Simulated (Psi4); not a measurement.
**One shape, several levels: CH3Cl2Pb− (SMILES [CH3][Pb-]([Cl])[Cl])**

We compute a comparison of 6 runs (HF/def2-SVP, HF/def2-SVPD, UPBEh-3c/def2-mSVP, PBE0/def2-SVP, TPSS/def2-SVP, r2SCAN/def2-SVP) of CH3Cl2Pb−. 

The results are computed with Psi4 1.11.

3 further runs of the same task are left out: 3 set aside as unsound or not needed.

## (1) The system as given

The species is CH3Cl2Pb− (7 atoms), meant as a singlet with charge -1. As SMILES, `[CH3][Pb-]([Cl])[Cl]`. The shape comes from GFN2-xTB, which is rough for such elements, and wasn't checked as a minimum.

Bond lengths: C1–Pb2 2.401 Å, Pb2–Cl3 2.608 Å, Pb2–Cl4 2.609 Å, C1–H5 1.091 Å, C1–H6 1.085 Å, C1–H7 1.085 Å. Angles: C1–Pb2–Cl3 96.4°, C1–Pb2–Cl4 96.3°, Cl3–Pb2–Cl4 107.3°, Pb2–C1–H5 109.8°, Pb2–C1–H6 112.2°, Pb2–C1–H7 112.6°, H5–C1–H6 107.4°, H5–C1–H7 107.3°, H6–C1–H7 107.3°.

## (2) Energy and gradient at HF/def2-SVP (core potential) (run 1)

File ch3cl2pb.dat:

```
memory 1.6 GB

molecule {
  -1 1
  C     -1.95295636    -0.00321253    -0.01948308
  Pb     2.19533263     0.00325033    -1.85758188
  Cl     3.86666311    -3.96213207     0.54613085
  Cl     3.84636745     3.97847820     0.54467576
  H     -3.36847461    -0.27355675    -1.49282695
  H     -2.38300133     1.76387036     0.92823347
  H     -2.20396868    -1.50667864     1.35085182
  units bohr
  symmetry c1
  no_reorient
  no_com
}

set {
  basis         def2-SVP
  puream        true
  e_convergence 1e-09
  d_convergence 1e-08
  scf_type      pk
}

result, w = gradient("hf", return_wfn=True)
oeprop(w, "MAYER_INDICES", "WIBERG_LOWDIN_INDICES", "QUADRUPOLE")
```

Started as:

```bash
$ psi4 -n 1 ch3cl2pb.dat ch3cl2pb.out
```

ch3cl2pb.out:

```text
[...]
    !!!  WARNING: ECP capability is in beta. Please check occupations closely.  !!!
[...]
  Running in c1 symmetry.
[...]
  Nuclear repulsion =  280.760177241920758
[...]
  Multiplicity = 1
[...]
  Nalpha       = 33
  Nbeta        = 33
[...]
    Number of basis functions: 91
[...]
   @RHF iter   1: -1150.11272199515884   -2.30983e+00   5.42321e-03 DIIS/ADIIS
[...]
   @RHF iter  12: -1150.26685641137874   -6.13909e-12   2.68493e-09 DIIS
[...]
  @RHF Final Energy: -1150.26685641137874
   => Energetics <=
    Nuclear Repulsion Energy =            280.7601772419207578
    One-Electron Energy =               -2233.3257247967376316
    Two-Electron Energy =                 802.2986911434381909
    Total Energy =                      -1150.2668564113787397
[...]
  -Total Gradient:
     Atom            X                  Y                   Z
    ------   -----------------  -----------------  -----------------
       1       -0.005936167851     0.000015756606     0.001222515145
       2        0.012817502246    -0.000045769226     0.009820103493
       3       -0.001537602682     0.003280344740    -0.005771506838
       4       -0.001535978247    -0.003270362272    -0.005757283243
       5        0.001190151981     0.000861731723     0.005969253434
       6       -0.002151437992    -0.007173299330    -0.001808714381
       7       -0.002846467424     0.006331597766    -0.003674367607
[...]
```

Wall time 5.7 s (1 thread of Intel Xeon 6975P-C (Granite Rapids), shared host); peak memory 0.32 GiB.

## (3) Energy and gradient at HF/def2-SVPD (core potential) (run 2)

File ch3cl2pb.xyz:

```xyz
7
CH3Cl2Pb
C     -1.033460    -0.001700    -0.010310
Pb     1.161720     0.001720    -0.982990
Cl     2.046150    -2.096670     0.289000
Cl     2.035410     2.105320     0.288230
H     -1.782520    -0.144760    -0.789970
H     -1.261030     0.933400     0.491200
H     -1.166290    -0.797300     0.714840
```

File run.py:

```python
import psi4

psi4.set_memory('1600 MB')
psi4.set_num_threads(1)
psi4.core.set_output_file('run.log', False)

with open('ch3cl2pb.xyz') as f:
    atoms = ''.join(f.readlines()[2:])
m = psi4.geometry('-1 1\n' + atoms + 'symmetry c1\nno_reorient\nno_com')

psi4.set_options(dict(basis='def2-SVPD', puream=True, e_convergence=1e-09, d_convergence=1e-08, scf_type='pk'))

energy_value, wavefunction = psi4.gradient("scf", return_wfn=True)
psi4.oeprop(wavefunction, "MULLIKEN_CHARGES", "DIPOLE", "QUADRUPOLE")
print('gradient / Eh bohr^-1')
print(energy_value.np.round(6))
print(f'energy = {wavefunction.energy():.10f} Eh')
for k, v in sorted(psi4.core.scalar_variables().items()):
    print(f'{k:45s} {v:18.10f}')
```

Started as:

```bash
$ python run.py
```

run.log:

```text
[...]
  Running in c1 symmetry.
[...]
  Nuclear repulsion =  280.760176860562240
[...]
  Multiplicity = 1
[...]
  Nalpha       = 33
  Nbeta        = 33
[...]
    Number of basis functions: 130
[...]
   @RHF iter   1: -1150.10225930899196   -1.77647e+00   4.29972e-03 ADIIS/DIIS
[...]
   @RHF iter  12: -1150.29972827427309   -2.84217e-11   6.19020e-09 DIIS
[...]
  @RHF Final Energy: -1150.29972827427309
   => Energetics <=
    Nuclear Repulsion Energy =            280.7601768605622397
    One-Electron Energy =               -2231.9175977415170564
    Two-Electron Energy =                 800.8576926066816668
    Total Energy =                      -1150.2997282742730931
[...]
  -Total Gradient:
     Atom            X                  Y                   Z
    ------   -----------------  -----------------  -----------------
       1       -0.006734250367     0.000061771762     0.001125586277
       2        0.017301866182    -0.000062212053     0.014261440328
       3       -0.003254527998     0.008113274621    -0.008151346965
       4       -0.003246357280    -0.008087129767    -0.008207413087
       5        0.000782232682     0.000819404218     0.005596378769
       6       -0.002090539709    -0.006710203136    -0.001379568976
       7       -0.002758423475     0.005865094378    -0.003245076345
[...]
  Mulliken Charges: (a.u.)
   Center  Symbol    Alpha    Beta     Spin     Total
       1     C     3.14216  3.14216  0.00000 -0.28431
       2    PB    10.49056 10.49056  0.00000  1.01889
       3    CL     8.90732  8.90732  0.00000 -0.81465
       4    CL     8.90783  8.90783  0.00000 -0.81566
       5     H     0.51022  0.51022  0.00000 -0.02044
       6     H     0.51870  0.51870  0.00000 -0.03740
       7     H     0.52321  0.52321  0.00000 -0.04643
   Total alpha = 33.00000, Total beta = 33.00000, Total charge = -1.00000
```

Standard output:

```text
gradient / Eh bohr^-1
[[-6.7340e-03  6.2000e-05  1.1260e-03]
 [ 1.7302e-02 -6.2000e-05  1.4261e-02]
 [-3.2550e-03  8.1130e-03 -8.1510e-03]
 [-3.2460e-03 -8.0870e-03 -8.2070e-03]
 [ 7.8200e-04  8.1900e-04  5.5960e-03]
 [-2.0910e-03 -6.7100e-03 -1.3800e-03]
 [-2.7580e-03  5.8650e-03 -3.2450e-03]]
energy = -1150.2997282743 Eh
CURRENT ENERGY                                  -1150.2997282743
CURRENT REFERENCE ENERGY                        -1150.2997282743
DD SOLVATION ENERGY                                 0.0000000000
HF KINETIC ENERGY                                1020.6322969351
HF POTENTIAL ENERGY                             -2170.9320252094
HF TOTAL ENERGY                                 -1150.2997282743
HF VIRIAL RATIO                                     2.1270461769
NUCLEAR REPULSION ENERGY                          280.7601768606
ONE-ELECTRON ENERGY                             -2231.9175977415
PCM POLARIZATION ENERGY                             0.0000000000
PE ENERGY                                           0.0000000000
SCF ITERATION ENERGY                            -1150.2997282743
SCF ITERATIONS                                     12.0000000000
SCF TOTAL ENERGY                                -1150.2997282743
TWO-ELECTRON ENERGY                               800.8576926067
```

It took 14 s on 1 thread of Intel Xeon 6975P-C (Granite Rapids), shared host; peak memory 0.72 GiB.

## (4) Energy and gradient at UPBEh-3c/def2-mSVP (core potential) (run 3)

File job.py:

```python
import psi4

psi4.set_memory('1600 MB')
psi4.set_num_threads(1)
psi4.set_output_file('output.dat', False)

geom = psi4.geometry("""
-1 1
C     -1.033460    -0.001700    -0.010310
Pb     1.161720     0.001720    -0.982990
Cl     2.046150    -2.096670     0.289000
Cl     2.035410     2.105320     0.288230
H     -1.782520    -0.144760    -0.789970
H     -1.261030     0.933400     0.491200
H     -1.166290    -0.797300     0.714840
no_reorient
no_com
""")

psi4.set_options({
    'reference': 'uks',
    'scf_type': 'pk',
})

e_tot, wfn = psi4.gradient("pbeh-3c", molecule=geom, return_wfn=True)
print('gradient / Eh bohr^-1')
print(e_tot.np.round(6))
print(f'energy = {wfn.energy():.10f} Eh')
for k, v in sorted(psi4.core.scalar_variables().items()):
    print(f'{k:45s} {v:18.10f}')
```

Started as:

```bash
$ python job.py
```

output.dat:

```text
[...]
    !!!  WARNING: ECP capability is in beta. Please check occupations closely.  !!!
[...]
  Running in c1 symmetry.
[...]
  Nuclear repulsion =  280.760176860562240
[...]
  Multiplicity = 1
[...]
  Nalpha       = 33
  Nbeta        = 33
[...]
    Number of basis functions: 83
[...]
   @UKS iter   1: -1152.01508989022250   -1.79309e+00   8.35660e-03 ADIIS/DIIS
[...]
   @UKS iter  12: -1152.27918814698023   -4.77485e-12   4.90053e-09 DIIS
[...]
   @S^2 Observed:                1.421085472E-14
[...]
  @UKS Final Energy: -1152.27918814698023
   => Energetics <=
    Nuclear Repulsion Energy =            280.7601768605622397
    One-Electron Energy =               -2234.1610120901459595
    Two-Electron Energy =                 847.5788414238560335
    DFT Exchange-Correlation Energy =     -46.4584205451828325
    Empirical Dispersion Energy =           0.0012262039302857
    VV10 Nonlocal Energy =                  0.0000000000000000
    Total Energy =                      -1152.2791881469804594
[...]
  -Total Gradient:
     Atom            X                  Y                   Z
    ------   -----------------  -----------------  -----------------
       1       -0.004439232564     0.000013460720     0.001827639972
       2        0.008848846301    -0.000058537055     0.001008825454
       3        0.000526872002    -0.001402373769    -0.001896091513
       4        0.000509557803     0.001454543044    -0.001922267577
       5       -0.000088132303     0.000537837591     0.003674761839
       6       -0.002505264390    -0.004866219858    -0.000723748036
       7       -0.003101851668     0.004321407382    -0.002045959082
[...]
```

Standard output:

```text
gradient / Eh bohr^-1
[[-4.439e-03  1.300e-05  1.828e-03]
 [ 8.849e-03 -5.900e-05  1.009e-03]
 [ 5.270e-04 -1.402e-03 -1.896e-03]
 [ 5.100e-04  1.455e-03 -1.922e-03]
 [-8.800e-05  5.380e-04  3.675e-03]
 [-2.505e-03 -4.866e-03 -7.240e-04]
 [-3.102e-03  4.321e-03 -2.046e-03]]
energy = -1152.2791881470 Eh
CURRENT ENERGY                                  -1152.2791881470
CURRENT REFERENCE ENERGY                        -1152.2791881470
DD SOLVATION ENERGY                                 0.0000000000
DFT FUNCTIONAL TOTAL ENERGY                     -1152.2804143509
DFT TOTAL ENERGY                                -1152.2791881470
DFT VV10 ENERGY                                     0.0000000000
DFT XC ENERGY                                     -46.4584205452
DISPERSION CORRECTION ENERGY                       -0.0028338004
GRID ELECTRONS ALPHA                               33.0000337815
GRID ELECTRONS BETA                                33.0000337815
GRID ELECTRONS TOTAL                               66.0000675630
NUCLEAR REPULSION ENERGY                          280.7601768606
ONE-ELECTRON ENERGY                             -2234.1610120901
PBEH3C DISPERSION CORRECTION ENERGY                -0.0028338004
PCM POLARIZATION ENERGY                             0.0000000000
PE ENERGY                                           0.0000000000
SCF ITERATION ENERGY                            -1152.2791881470
SCF ITERATIONS                                     12.0000000000
SCF TOTAL ENERGY                                -1152.2791881470
TWO-ELECTRON ENERGY                               847.5788414239
XC GRID RADIAL POINTS                              75.0000000000
XC GRID SPHERICAL POINTS                          302.0000000000
XC GRID TOTAL POINTS                           150171.0000000000
```

It took 11 s on 1 thread of Intel Xeon 6975P-C (Granite Rapids), shared host; peak memory 0.55 GiB.

Runs 4 to 5 aren't shown in full; the table further down has their settings and results.

## (5) The energy at r2SCAN/def2-SVP (core potential) (run 6)

ch3cl2pb.xyz is that of step 3.

File run_ase.py:

```python
import numpy as np
from ase.calculators.psi4 import Psi4
from ase.io import read

atoms = read('ch3cl2pb.xyz')
calc = Psi4(atoms=atoms, method='r2scan', basis='def2-SVP', memory='1600MB', num_threads=1, charge=-1, multiplicity=1, label='psi4-calc')
calc.psi4.set_options({'puream': True, 'e_convergence': 1e-09, 'd_convergence': 1e-08, 'scf_type': 'pk', 'dft_radial_points': 99, 'dft_spherical_points': 590})
atoms.calc = calc

print(f'energy: {atoms.get_potential_energy():.6f} eV')
```

Started as:

```bash
$ python run_ase.py
```

psi4-calc.dat:

```text
[...]
    !!!  WARNING: ECP capability is in beta. Please check occupations closely.  !!!
[...]
  Running in c1 symmetry.
[...]
  Nuclear repulsion =  280.760176860562240
[...]
  Multiplicity = 1
[...]
  Nalpha       = 33
  Nbeta        = 33
[...]
    Number of basis functions: 91
[...]
   @RKS iter   1: -1152.59948676052522   -1.40757e+00   9.64966e-03 ADIIS/DIIS
[...]
   @RKS iter  13: -1153.03635552350556   -2.27374e-13   1.76951e-09 DIIS
[...]
  @RKS Final Energy: -1153.03635552350556
   => Energetics <=
    Nuclear Repulsion Energy =            280.7601768605622397
    One-Electron Energy =               -2233.9411410095158317
    Two-Electron Energy =                 879.5439750163920962
    DFT Exchange-Correlation Energy =     -79.3993663909441949
    Empirical Dispersion Energy =           0.0000000000000000
    VV10 Nonlocal Energy =                  0.0000000000000000
    Total Energy =                      -1153.0363555235055628
[...]
 Multipole Moments:
 ------------------------------------------------------------------------------------
     Multipole            Electronic (a.u.)      Nuclear  (a.u.)        Total (a.u.)
 ------------------------------------------------------------------------------------
 L = 1.  Multiply by 2.5417464519 to convert [e a0] to [Debye]
 Dipole X            :         -6.2263902            5.5674189           -0.6589714
 Dipole Y            :         -0.0535835            0.0491352           -0.0044483
 Dipole Z            :        -57.1650606           55.4820961           -1.6829645
 Magnitude           :                                                    1.8073828
[...]
```

Standard output:

```text
energy: -31375.717370 eV
```

Wall time 23 s (1 thread of Intel Xeon 6975P-C (Granite Rapids), shared host); peak memory 0.97 GiB.

## (6) All runs side by side

| run | level | symmetry | SCF convergence threshold | energy (Eh) | HOMO energy (eV) | LUMO energy (eV) | HOMO–LUMO gap (eV) | wall time |
| --- | --- | --- | --- | --- | --- | --- | --- | --- |
| 1 | HF/def2-SVP (core potential) | c1 | 1e-09 | -1150.266856 | -3.79 | 6.58 | 10.37 | 5.7 s |
| 2 | HF/def2-SVPD (core potential) | c1 | 1e-09 | -1150.299728 | -4.17 | 4.74 | 8.91 | 14 s |
| 3 | UPBEh-3c/def2-mSVP (core potential) | auto | – | -1152.279188 | -2.33 | 4.13 | 6.47 | 11 s |
| 4 | PBE0/def2-SVP (core potential) | c1 | 1e-09 | -1152.672207 | -1.54 | 3.78 | 5.33 | 15 s |
| 5 | TPSS/def2-SVP (core potential) | c1 | 1e-09 | -1153.024499 | -0.56 | 3.21 | 3.76 | 31 s |
| 6 | r2SCAN/def2-SVP (core potential) | c1 | 1e-09 | -1153.036356 | -0.77 | 3.29 | 4.05 | 23 s |

## (7) Results

| quantity | value |
| --- | --- |
| run 6: total energy | -1153.03636 Eh |
| run 6: HOMO energy | -0.77 eV |
| run 6: LUMO energy | 3.29 eV |
| run 6: HOMO–LUMO gap (to an unbound level, set by the basis) | 4.05 eV |

The HOMO–LUMO gap runs from 3.76 eV (TPSS/def2-SVP) to 10.37 eV (HF/def2-SVP). Exact exchange widens orbital gaps. The empty levels of an anion lie above zero and hang on the basis. Totals of different functionals can't be ranked against each other. All runs together took 99 s, the longest 31 s.
